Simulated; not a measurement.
# ZnNi: one candidate structure

Aim: relax ZnNi from this start, zinc blende type (F-43m, No. 216), and see where it ends.

Program: an electronic-structure code. Level of theory: DFT PBE, scalar-relativistic, plane waves, PAW. These are calculated values, not measurements.

## (1) The starting structure

The structure is cubic, space group F-43m (No. 216). Conventional cell: a = 4.702 Å, b = 4.702 Å, c = 4.702 Å, α = 90.00°, β = 90.00°, γ = 90.00°. Around Zn (site symmetry -43m) lie 4 Ni at 2.04 Å. Ni (site symmetry -43m) is surrounded by 4 Zn at 2.04 Å.

Structure file:

```cif
data_structure
_symmetry_space_group_name_H-M 'F-43m'
_symmetry_Int_Tables_number 216
_cell_length_a 4.7019
_cell_length_b 4.7019
_cell_length_c 4.7019
_cell_angle_alpha 90.000
_cell_angle_beta 90.000
_cell_angle_gamma 90.000
_cell_volume 103.95
loop_
_atom_site_label
_atom_site_type_symbol
_atom_site_symmetry_multiplicity
_atom_site_Wyckoff_symbol
_atom_site_fract_x
_atom_site_fract_y
_atom_site_fract_z
_atom_site_occupancy
Zn1 Zn 4 a 0.00000 0.00000 0.00000 1
Ni1 Ni 4 c 0.25000 0.25000 0.25000 1
```

## (2) Probe: one point at the start

File input.yaml:

```yaml
crystal:
  lattice:
    - [0.0, 2.3509608597, 2.3509608597]
    - [2.3509608597, 0.0, 2.3509608597]
    - [2.3509608597, 2.3509608597, 0.0]
  atoms:
    - { symbol: Zn, position: [0.0, 0.0, 0.0] }
    - { symbol: Ni, position: [0.75, 0.75, 0.75], spin: 2.0 }
basis:
  ecutwfc: 420
kpoints:
  mp_grid: { grid: [6, 6, 6] }
hamiltonian:
  xc: pbe
scf:
  occupations: { method: gaussian, width: 0.1 }
  lower_state_search: "off"
output:
  forces: true
  stress: true
  eigenvalues: true
  populations: true
magnetization:
  spin_polarized: true
```

Launch:

```console
$ dft run input.yaml --threads 1 --pin off --max-ram 2560MiB --backend cpu --events-out ev --progress --plain --runs-dir out
```

What it wrote (excerpt; [...] marks lines left out):

```text
Warning: RAYON_NUM_THREADS=1 ignored (pool sized by the plan → 1); use --threads N
[...]
Pseudopotentials: kind: paw
Pseudopotential: Zn, paw, valence charge 12, recommended cutoff 420 eV (normal), Zn.paw
Pseudopotential: Ni, paw, valence charge 18, recommended cutoff 420 eV (normal), Ni.paw
Functional definition: PBE
[...]
Crystal: 2 atoms, lattice volume = 25.988 Å³
Basis set: ecut = 420 eV, 531 PW (Γ), exchange–correlation on 48×48×48 points (8 copies of the dense FFT grid, shifted against one another)
Bands: 20, of which v1, the nominal top of the filled ones, is band 15 counted from 1 (14 counted from 0)
Symmetry: 24 space group operations
Space group: F-43m (ITA 216), of the structure as read, at distance tolerance 3.0e-5 Å
Magnetic group: BNS 216.74 (UNI 1576), of the structure as read, at distance tolerance 3.0e-5 Å
k-points: 16 of 216 (time reversal used)
[...]
Starting moments: Σ|m| = 2 μB on 1 of 2 sites
[...]
SCF iter   1: F=—  HF=-9156.537152 eV  |F-HF|=—  |Δ(HF+E_count)|=         —  Δρ=2.59e-1 (↑6.67e-2 ↓2.59e-1)  dr2=1.03e1  dr2_m=5.48e0  M=0.352 μB ∫|m|=0.358 μB  β_m=0.30  ethr=3.10e-3  ⟨swp⟩=5.4  Hψ=2822  notcnv=0
[...]
spin=Collinear: Kerker preconditioning applied to the charge; magnetization (m = ρ↑ − ρ↓) channel mixes plain (no charge-response kernel on spin).
[...]
spin-set hold released at iteration 3 (the charge has settled, or the pull on large starting moments outlasts its swing): the magnetisation degrees of freedom join the quasi-Newton model from the next iteration; the mixer history was flushed
[...]
SCF iter  15: F=-9155.504914 eV  HF=-9155.504914 eV  |F-HF|=4.55e-11  |Δ(HF+E_count)|=  3.18e-10  Δρ=2.89e-7 (↑2.88e-7 ↓2.89e-7)  dr2=8.56e-11  dr2_m=5.57e-13  M=-0.000 μB ∫|m|=0.000 μB  ethr=4.11e-12  ⟨swp⟩=2.1  Hψ=1835  notcnv=0
WARN: the starting moments were not kept: the SCF closed with an absolute magnetisation of 1.0e-6 μB, where they sum to 2 μB in size (1 site). That is at most 0.1 of that sum. Measured as dr2_m measures the in/out step, that magnetisation stands 3.8e-13 eV from none, at or under the [...]
SCF converged after 15 iterations
Magnetization: -0.0000 μB (15.0000 up, 15.0000 down)
Absolute magnetization: 0.0000 μB (∫|ρ↑−ρ↓|, with the PAW one-centre terms)
Spin contamination: 0.0000 ħ² per cell (⟨S²⟩ above its minimum at these occupations)
Per-site moments (μB) at R_I (Å): [(-9.24464969757476e-9, 0.8398466289687803), (-4.008956978015381e-7, 0.8398466289687803)]
Free energy (F): -9155.504914 eV
[...]
E sigma→0 (E₀):  -9155.501743 eV
Entropy (-TS):   -0.006341 eV (-3.171 meV/atom)
Fermi energy:    13.528276 eV
[...]
--- Forces (eV/Å), atoms counted from 1 ---
  atom   1  Zn    -0.00000000     0.00000000    -0.00000000
  atom   2  Ni     0.00000000    -0.00000000     0.00000000
[...]
--- Stress (GPa, compression-positive) ---
       58.597444      -0.000000       0.000000
        0.000000      58.597444      -0.000000
        0.000000      -0.000000      58.597444
  P = ⅓ Tr σ = 58.5974 GPa (585.974 kbar)
--- Band table (eV; the first three rows and the last of 32) ---
  k-point 0 ↑: bands = ["-89.3537", "-49.8190", "-49.8190", "-49.8190", "4.2332", "5.8090", "5.8090", "5.8090", "5.9141", "5.9141", "11.2859", "11.2859", "11.2859", "12.3697", "12.3697", "25.8082", "25.8082", "25.8082", "26.2280", "26.2280"]
[...]
--- Löwdin populations: 2 sites ---
  site symbol       q [e]    m [muB]
     0     Zn     11.1612    -0.0000
     1     Ni     18.3235    -0.0000
  spilling = 0.017175 (of n_electrons = 30.000000)
```

Wall time 2.9 s (1 thread of AMD EPYC 7B13 (Zen 3), shared host); peak memory 0.33 GiB.

By site:

```
atom  Löwdin electrons
 Zn1             11.16
 Ni2             18.32
```

The Löwdin counts miss 0.52 of the 30 electrons, which the atomic orbitals do not span, so they are no charges.

The probe gives pressure 58.6 GPa, largest force 0.00 eV/Å, gap on this mesh none (metal). With stress or forces this large, a rough relaxation on a coarse mesh goes ahead of the careful one.

## (3) Rough relaxation on the coarse mesh

input.yaml: that of step 2 with these lines changed.

```diff
@@ -7,3 +7,3 @@
     - { symbol: Zn, position: [0.0, 0.0, 0.0] }
-    - { symbol: Ni, position: [0.75, 0.75, 0.75], spin: 2.0 }
+    - { symbol: Ni, position: [0.75, 0.75, 0.75] }
 basis:
@@ -21,4 +21,6 @@
   eigenvalues: true
-  populations: true
-magnetization:
-  spin_polarized: true
+relax:
+  adjacent_minimum: "off"
+  f_tol: 0.04
+  max_steps: 70
+  cell: { stress_tol: 0.4 }
```

Launch:

```console
$ dft run input.yaml --threads 1 --pin off --max-ram 2560MiB --backend cpu --events-out ev --progress --plain --runs-dir out
```

What it wrote:

```text
Warning: RAYON_NUM_THREADS=1 ignored (pool sized by the plan → 1); use --threads N
Engine: dft, x86_64-unknown-linux-gnu
[... 4 set-up lines as earlier in the session ...]
  parameter kappa = 0.804
  parameter beta = 0.06672455060314922
  exchange = pbe_x(kappa = kappa, mu = beta*pi^2/3)
  correlation = pbe_c(beta = beta)
Crystal: 2 atoms, lattice volume = 25.988 Å³
Basis set: ecut = 420 eV, 531 PW (Γ), exchange–correlation on 48×48×48 points (8 copies of the dense FFT grid, shifted against one another)
Bands: 19, of which v1, the nominal top of the filled ones, is band 15 counted from 1 (14 counted from 0)
[... 2 set-up lines as earlier in the session ...]
k-points: 16 of 216 (time reversal used)
Non-local potential: Zn, projectors of the file, l = 0: 2, l = 1: 2, l = 2: 3, l = 3: 1
Non-local potential: Ni, projectors of the file, l = 0: 3, l = 1: 2, l = 2: 3, l = 3: 1
PAW form: soft (Blöchl's): semilocal exchange-correlation on the pseudo side does not see the compensation charge
PAW one-centre angular grid: Zn, 590 points (default); XC on 64 Gauss nodes
PAW one-centre angular grid: Ni, 590 points (default); XC on 64 Gauss nodes
Initial density: superposition of atomic densities (neutral atoms: chi_scale 0, normalization atom), corrected by the library's trained network
Initial wavefunctions: pseudopotential atomic-orbital guess
Functional: x = pbe(κ = 0.804, μ = 0.2195149727645171), c = pbe(β = 0.06672455060314922)
SCF iter   1: F=—  HF=-9155.513701 eV  |F-HF|=—  |Δ(HF+E_count)|=         —  Δρ=1.84e-2  dr2=6.29e-2  ethr=1.77e-3  ⟨swp⟩=5.8  Hψ=1430  notcnv=0
preconditioner: auto → none  [insulator: Δε(μ)=0.139 eV  Ē_g=11.070 eV  σ=0.100 eV  W_gap=0.60  n_scr=14 (ndim 8)  ℏωp=34.2 eV  f_vac=0.000  D(μ)=1.22/eV (n_scr^D=14)  ε∞_Penn≈10.5]
SCF iter   2: F=—  HF=-9155.505507 eV  |F-HF|=—  |Δ(HF+E_count)|=   8.19e-3  Δρ=3.47e-3  dr2=3.20e-3  ethr=2.10e-4  ⟨swp⟩=1.9  Hψ=481  notcnv=0
SCF iter   3: F=—  HF=-9155.504961 eV  |F-HF|=—  |Δ(HF+E_count)|=   5.46e-4  Δρ=9.71e-4  dr2=2.30e-4  ethr=1.07e-5  ⟨swp⟩=2.5  Hψ=507  notcnv=0
SCF iter   4: F=—  HF=-9155.504921 eV  |F-HF|=—  |Δ(HF+E_count)|=   4.03e-5  Δρ=4.68e-4  dr2=3.50e-5  ethr=7.67e-7  ⟨swp⟩=2.6  Hψ=475  notcnv=0
SCF iter   5: F=—  HF=-9155.504913 eV  |F-HF|=—  |Δ(HF+E_count)|=   8.12e-6  Δρ=6.34e-5  dr2=2.40e-7  ethr=1.17e-7  ⟨swp⟩=2.1  Hψ=462  notcnv=0
SCF iter   6: F=-9155.504914 eV  HF=-9155.504914 eV  |F-HF|=5.54e-9  |Δ(HF+E_count)|=   4.99e-7  Δρ=5.70e-6  dr2=2.00e-9  ethr=3.33e-10  ⟨swp⟩=7.3  Hψ=1671  notcnv=0
SCF 1 converged in 6 iterations: F = -9155.504914 eV  dr2 = 2.00e-9
relax step   1: F+E_penalty+E_count = -9155.50491354 eV  Δ(F+E_penalty+E_count) = +0.000e0 eV  max|allowed force component| = 3.793e-16 eV/Å  Δτ_max = 0.0000 Å  P = +58.598 GPa  Ω = 25.988 Å³  (6 SCF iters, dr2 threshold 1.00e-7 eV, accepted)
Crystal: 2 atoms, lattice volume = 29.977 Å³
Basis set: ecut = 420 eV, 561 PW (Γ), exchange–correlation on 48×48×48 points (8 copies of the dense FFT grid, shifted against one another)
Initial density: handed on by an earlier stage of this run
Initial wavefunctions: those handed on with the density
iter 1 solved again at ethr=9.06e-4 eV; its pass at ethr=3.10e-3 eV (dr2=2.72e-1 eV) is discarded
SCF iter   1: F=—  HF=-9156.555864 eV  |F-HF|=—  |Δ(HF+E_count)|=         —  Δρ=3.31e-2  dr2=2.73e-1  ethr=9.06e-4  ⟨swp⟩=1.0  Hψ=1987  notcnv=0
preconditioner: auto → none  [insulator: Δε(μ)=0.175 eV  Ē_g=10.136 eV  σ=0.100 eV  W_gap=0.68  n_scr=14 (ndim 8)  ℏωp=31.8 eV  f_vac=0.001  D(μ)=1.45/eV (n_scr^D=14)  ε∞_Penn≈10.9]
SCF iter   2: F=—  HF=-9156.520648 eV  |F-HF|=—  |Δ(HF+E_count)|=   3.52e-2  Δρ=7.31e-3  dr2=1.56e-2  ethr=9.06e-4  ⟨swp⟩=3.0  Hψ=526  notcnv=0
SCF iter   3: F=—  HF=-9156.517122 eV  |F-HF|=—  |Δ(HF+E_count)|=   3.53e-3  Δρ=3.85e-3  dr2=4.01e-3  ethr=5.21e-5  ⟨swp⟩=2.0  Hψ=560  notcnv=0
SCF iter   4: F=—  HF=-9156.516489 eV  |F-HF|=—  |Δ(HF+E_count)|=   6.32e-4  Δρ=7.93e-4  dr2=1.82e-4  ethr=1.34e-5  ⟨swp⟩=2.0  Hψ=395  notcnv=0
SCF iter   5: F=—  HF=-9156.516532 eV  |F-HF|=—  |Δ(HF+E_count)|=   4.25e-5  Δρ=1.63e-4  dr2=6.40e-6  ethr=6.08e-7  ⟨swp⟩=2.1  Hψ=502  notcnv=0
SCF iter   6: F=—  HF=-9156.516533 eV  |F-HF|=—  |Δ(HF+E_count)|=   1.25e-6  Δρ=4.00e-5  dr2=3.28e-7  ethr=2.13e-8  ⟨swp⟩=2.5  Hψ=498  notcnv=0
SCF iter   7: F=-9156.516533 eV  HF=-9156.516533 eV  |F-HF|=3.36e-9  |Δ(HF+E_count)|=   1.51e-8  Δρ=4.07e-6  dr2=4.86e-9  ethr=6.67e-10  ⟨swp⟩=6.2  Hψ=1451  notcnv=0
SCF 2 converged in 7 iterations: F = -9156.516533 eV  dr2 = 4.86e-9
relax step   2: F+E_penalty+E_count = -9156.51653313 eV  Δ(F+E_penalty+E_count) = -1.012e0 eV  max|allowed force component| = 2.313e-16 eV/Å  Δτ_max = 0.0000 Å  P = +26.428 GPa  Ω = 29.977 Å³  energy of the carried Pulay correction = -3.517e-3 eV  (7 SCF iters, dr2 threshold 2.00e-7 eV, accepted)
Crystal: 2 atoms, lattice volume = 34.283 Å³
Basis set: ecut = 420 eV, 645 PW (Γ), exchange–correlation on 48×48×48 points (8 copies of the dense FFT grid, shifted against one another)
iter 1 solved again at ethr=6.77e-4 eV; its pass at ethr=3.10e-3 eV (dr2=2.03e-1 eV) is discarded
SCF iter   1: F=—  HF=-9156.974339 eV  |F-HF|=—  |Δ(HF+E_count)|=         —  Δρ=2.60e-2  dr2=2.03e-1  ethr=6.77e-4  ⟨swp⟩=1.2  Hψ=1991  notcnv=0
preconditioner: auto → LDOS  [insulator: Δε(μ)=0.243 eV  Ē_g=9.359 eV  σ=0.100 eV  W_gap=0.82  n_scr=14 (ndim 8)  ℏωp=29.7 eV  f_vac=0.015  D(μ)=1.61/eV (n_scr^D=14)  ε∞_Penn≈11.1  β→1.0]
SCF iter   2: F=—  HF=-9156.966731 eV  |F-HF|=—  |Δ(HF+E_count)|=   7.61e-3  Δρ=2.84e-2  dr2=1.58e-1  ethr=6.75e-4  ⟨swp⟩=2.9  Hψ=564  notcnv=0
SCF iter   3: F=—  HF=-9156.945543 eV  |F-HF|=—  |Δ(HF+E_count)|=   2.12e-2  Δρ=1.76e-3  dr2=1.06e-3  ethr=5.28e-4  ⟨swp⟩=2.9  Hψ=644  notcnv=0
SCF iter   4: F=—  HF=-9156.945652 eV  |F-HF|=—  |Δ(HF+E_count)|=   1.09e-4  Δρ=1.12e-3  dr2=2.19e-4  ethr=3.52e-6  ⟨swp⟩=2.0  Hψ=497  notcnv=0
SCF iter   5: F=—  HF=-9156.945681 eV  |F-HF|=—  |Δ(HF+E_count)|=   2.88e-5  Δρ=7.17e-4  dr2=1.12e-4  ethr=7.32e-7  ⟨swp⟩=2.8  Hψ=594  notcnv=0
SCF iter   6: F=—  HF=-9156.945625 eV  |F-HF|=—  |Δ(HF+E_count)|=   5.60e-5  Δρ=1.81e-4  dr2=8.95e-6  ethr=3.73e-7  ⟨swp⟩=2.0  Hψ=386  notcnv=0
SCF iter   7: F=-9156.945625 eV  HF=-9156.945625 eV  |F-HF|=2.28e-8  |Δ(HF+E_count)|=   1.16e-8  Δρ=1.86e-5  dr2=7.55e-8  ethr=6.67e-10  ⟨swp⟩=5.4  Hψ=1755  notcnv=0
SCF 3 converged in 7 iterations: F = -9156.945625 eV  dr2 = 7.55e-8
relax step   3: F+E_penalty+E_count = -9156.94562469 eV  Δ(F+E_penalty+E_count) = -4.291e-1 eV  max|allowed force component| = 1.850e-16 eV/Å  Δτ_max = 0.0000 Å  P = +7.396 GPa  Ω = 34.283 Å³  energy of the carried Pulay correction = -6.795e-3 eV  (7 SCF iters, dr2 threshold 2.00e-7 eV, accepted)
[... 12 lines left out ...]
relax step   4: F+E_penalty+E_count = -9156.99576027 eV  Δ(F+E_penalty+E_count) = -5.014e-2 eV  max|allowed force component| = 1.503e-16 eV/Å  Δτ_max = 0.0000 Å  P = +0.913 GPa  Ω = 36.306 Å³  energy of the carried Pulay correction = -8.182e-3 eV  (7 SCF iters, dr2 threshold 2.00e-7 eV, accepted)
[... 11 lines left out ...]
relax step   5: F+E_penalty+E_count = -9156.99642887 eV  Δ(F+E_penalty+E_count) = -6.686e-4 eV  max|allowed force component| = 1.631e-16 eV/Å  Δτ_max = 0.0000 Å  P = +0.005 GPa  Ω = 36.610 Å³  energy of the carried Pulay correction = -8.383e-3 eV  (6 SCF iters, dr2 threshold 2.00e-7 eV, accepted)
[... 14 lines left out ...]
relax step   6: F+E_penalty+E_count = -9157.06200222 eV  Δ(F+E_penalty+E_count) = -6.557e-2 eV  max|allowed force component| = 1.619e-16 eV/Å  Δτ_max = 0.0000 Å  P = +3.415 GPa  Ω = 36.610 Å³  stress off target by 3.41e0 GPa  SCF on the basis re-selected at this cell (its energy is not comparable with the rows above)  (9 SCF iters)
[... 12 lines left out ...]
relax step   7: F+E_penalty+E_count = -9157.07832207 eV  Δ(F+E_penalty+E_count) = -1.632e-2 eV  max|allowed force component| = 1.827e-16 eV/Å  Δτ_max = 0.0000 Å  P = +1.296 GPa  Ω = 37.776 Å³  energy of the carried Pulay correction = -5.920e-4 eV  (7 SCF iters, dr2 threshold 2.00e-7 eV, accepted)
[... 11 lines left out ...]
relax step   8: F+E_penalty+E_count = -9157.08108870 eV  Δ(F+E_penalty+E_count) = -2.767e-3 eV  max|allowed force component| = 1.688e-16 eV/Å  Δτ_max = 0.0000 Å  P = +0.081 GPa  Ω = 38.554 Å³  energy of the carried Pulay correction = -1.108e-3 eV  (6 SCF iters, dr2 threshold 2.00e-7 eV, accepted)
Basis set: ecut = 420 eV, 749 PW (Γ), exchange–correlation on 54×54×54 points (8 copies of the dense FFT grid, shifted against one another)
iter 1 solved again at ethr=4.51e-7 eV; its pass at ethr=3.10e-3 eV (dr2=1.35e-4 eV) is discarded
SCF iter   1: F=—  HF=-9157.079138 eV  |F-HF|=—  |Δ(HF+E_count)|=         —  Δρ=7.85e-4  dr2=7.74e-6  ethr=4.51e-7  ⟨swp⟩=3.1  Hψ=2161  notcnv=0
preconditioner: auto → LDOS  [insulator: Δε(μ)=0.282 eV  Ē_g=8.681 eV  σ=0.100 eV  W_gap=0.77  n_scr=14 (ndim 8)  ℏωp=28.0 eV  f_vac=0.029  D(μ)=1.56/eV (n_scr^D=14)  ε∞_Penn≈11.4  β→1.0]
SCF iter   2: F=—  HF=-9157.081815 eV  |F-HF|=—  |Δ(HF+E_count)|=   2.68e-3  Δρ=1.15e-4  dr2=2.75e-6  ethr=2.58e-8  ⟨swp⟩=2.0  Hψ=482  notcnv=0
SCF iter   3: F=—  HF=-9157.081816 eV  |F-HF|=—  |Δ(HF+E_count)|=   6.51e-7  Δρ=1.35e-4  dr2=3.89e-6  ethr=9.15e-9  ⟨swp⟩=2.0  Hψ=481  notcnv=0
SCF iter   4: F=—  HF=-9157.081816 eV  |F-HF|=—  |Δ(HF+E_count)|=   3.33e-7  Δρ=5.37e-5  dr2=6.45e-7  ethr=9.15e-9  ⟨swp⟩=2.0  Hψ=385  notcnv=0
SCF iter   5: F=—  HF=-9157.081816 eV  |F-HF|=—  |Δ(HF+E_count)|=   1.98e-7  Δρ=1.84e-5  dr2=8.01e-8  ethr=2.15e-9  ⟨swp⟩=2.0  Hψ=385  notcnv=0
SCF iter   6: F=-9157.081816 eV  HF=-9157.081816 eV  |F-HF|=1.09e-8  |Δ(HF+E_count)|=   2.37e-8  Δρ=2.71e-6  dr2=8.59e-10  ethr=4.27e-12  ⟨swp⟩=4.2  Hψ=1536  notcnv=0
SCF 9 converged in 6 iterations: F = -9157.081816 eV  dr2 = 8.59e-10
relax step   9: F+E_penalty+E_count = -9157.08181575 eV  Δ(F+E_penalty+E_count) = -7.271e-4 eV  max|allowed force component| = 1.527e-16 eV/Å  Δτ_max = 0.0000 Å  P = +0.028 GPa  Ω = 38.554 Å³  stress off target by 2.76e-2 GPa  SCF on the basis re-selected at this cell (its energy is not comparable with the rows above)  (6 SCF iters)
basis re-selected at this cell: Δ(F+E_penalty+E_count) = -7.271e-4 eV, ΔP = -0.054 GPa vs the last step (what re-selecting the basis moved, of the pressure what is left beyond the Pulay correction that the steps carried, after the strain that the cell walked since its last selection, with what the two solves' SCF thresholds leave and, on support functions, any second-order correction that the steps lacked; it is no measure of the basis error at this ecutwfc). The dense FFT grid was sized anew with the basis: this SCF ran on 27×27×27 points, the steps before it on 25×25×25, so part of this shift can come from that change (see relax.cell in the input reference). This SCF's stress stands 2.76e-2 GPa from its target on what of the cell is left free (relax.cell.stress_tol is 4.00e-1 GPa) and its largest allowed force component is 1.53e-16 eV/Å (relax.f_tol is 4.00e-2 eV/Å): within both
SCF converged after 6 iterations
Free energy (F): -9157.081816 eV
Harris-Foulkes:  -9157.081816 eV  (|F-HF|=1.09e-8)
Internal energy: -9157.073993 eV  (E = F + TS)
E sigma→0 (E₀):  -9157.077904 eV
Entropy (-TS):   -0.007823 eV (-3.911 meV/atom)
Fermi energy:    7.582400 eV
--- Per-component energies (eV) ---
  E_band       = -438.616958
  E_kinetic    = 414.883911
  E_local      = -6579.509593  (includes V_loc(G=0)·N_el)
  E_nonlocal   = 1255.473134
  E_hartree    = 2780.255879
  E_xc         = -219.723853
  E_vxc        = -157.996682  (∫ρ·V_xc dr)
  E_paw        = -3462.509109  (= ΣΔE_a)
  E_vpaw       = -931.979042  (= ΣTr[D̂ρ^β])
  E_aug_tail   = 0.000135  (compensation charges beyond the density's cutoff)
  E_ewald      = -3345.944496
  E_smearing   = -0.007823  (= −TS)
  E_closure    = -0.000000  (closes the sum)
  Σ components = -9157.081816   (vs F -9157.081816, Δ=0.00e0)
--- Forces (eV/Å), atoms counted from 1 ---
  atom   1  Zn     0.00000000     0.00000000     0.00000000
  atom   2  Ni    -0.00000000    -0.00000000    -0.00000000
  max |Σ_I F_I| component: 1.76e-16 eV/Å
--- Stress (GPa, compression-positive) ---
        0.027628       0.000000       0.000000
        0.000000       0.027628       0.000000
        0.000000       0.000000       0.027628
  P = ⅓ Tr σ = 0.0276 GPa (0.276 kbar)
--- Band table (eV; the first three rows and the last of 16) ---
  k-point 0: bands = ["-94.6952", "-55.1294", "-55.1294", "-55.1294", "0.6257", "0.9171", "0.9171", "0.9171", "1.0236", "1.0236", "6.2579", "6.2579", "6.2579", "6.8602", "6.8602", "16.4854", "16.4854", "16.4854", "17.5393"]
  k-point 1: bands = ["-94.6952", "-55.1296", "-55.1294", "-55.1294", "0.8490", "0.9231", "0.9231", "1.0332", "1.0332", "1.1165", "6.1605", "6.3109", "6.3109", "6.8441", "6.8441", "12.7715", "15.3158", "15.3158", "17.7899"]
  k-point 2: bands = ["-94.6951", "-55.1301", "-55.1295", "-55.1295", "0.8357", "0.9343", "0.9343", "1.0540", "1.0540", "2.3288", "5.9189", "6.3772", "6.3772", "6.8624", "6.8624", "9.1002", "14.2747", "14.2747", "17.5651"]
  k-point 15: bands = ["-94.6951", "-55.1302", "-55.1299", "-55.1297", "0.8399", "0.9316", "0.9489", "1.0285", "1.1132", "4.5672", "5.6742", "6.5985", "6.6759", "6.9312", "7.7393", "7.7653", "9.4485", "9.7912", "17.1443"]
--- Relaxed structure (7 steps of the walk, 7 accepted, 2 SCFs on fresh bases) ---
  F+E_penalty+E_count = -9157.08181575 eV   max|allowed force component| = 1.527e-16 eV/Å   (the final SCF, on the basis selected at the relaxed cell)
  cell:  # Å, volume = 38.5543 Å³
    - [1.4628243432433154e-33, 2.681313325351959, 2.681313325351959]
    - [2.681313325351959, 5.154832034946454e-33, 2.681313325351959]
    - [2.681313325351959, 2.681313325351959, 4.9605709625125515e-33]
  atoms:
    - { symbol: Zn, position: [4.442719280251701e-35, 1.9962903080410695e-34, -3.721110734491729e-34] }
    - { symbol: Ni, position: [0.7499999999999999, 0.7499999999999999, 0.7499999999999999] }
```

Run time: 9.9 s. Hardware: 1 thread of AMD EPYC 7B13 (Zen 3), shared host; peak memory 0.38 GiB.

The steps of the relaxation:

```
step  energy from step 1 (eV/cell)  largest force component (eV/Å)  pressure (GPa)  volume (Å³)
   1                        0.0000                          0.0000           58.60        25.99
   2                       -1.0116                          0.0000           26.43        29.98
   3                       -1.4407                          0.0000            7.40        34.28
   4                       -1.4908                          0.0000            0.91        36.31
   5                       -1.4915                          0.0000            0.01        36.61
   6                       -1.5571                          0.0000            3.41        36.61
   7                       -1.5734                          0.0000            1.30        37.78
   8                       -1.5762                          0.0000            0.08        38.55
   9                       -1.5769                          0.0000            0.03        38.55
```

Step 1 is the start. Steps 6, 9 each repeat the geometry before them on a plane-wave basis chosen anew, so the energy can jump there without any move.

Lengths and angles in the start's conventional setting:

|  | before | after | change |
| --- | --- | --- | --- |
| a (Å) | 4.702 | 5.363 | +14.1 % |
| b (Å) | 4.702 | 5.363 | +14.1 % |
| c (Å) | 4.702 | 5.363 | +14.1 % |
| volume (Å³/atom) | 12.99 | 19.28 | +48.4 % |
| shortest distance (Å) | 2.036 | 2.322 | +14.1 % |
| space group (0.01 Å) | F-43m | F-43m | same |

The run keeps the 24 symmetry operations of the start, so it could not have lowered the symmetry.

(Part 1 of 2 ends here.)
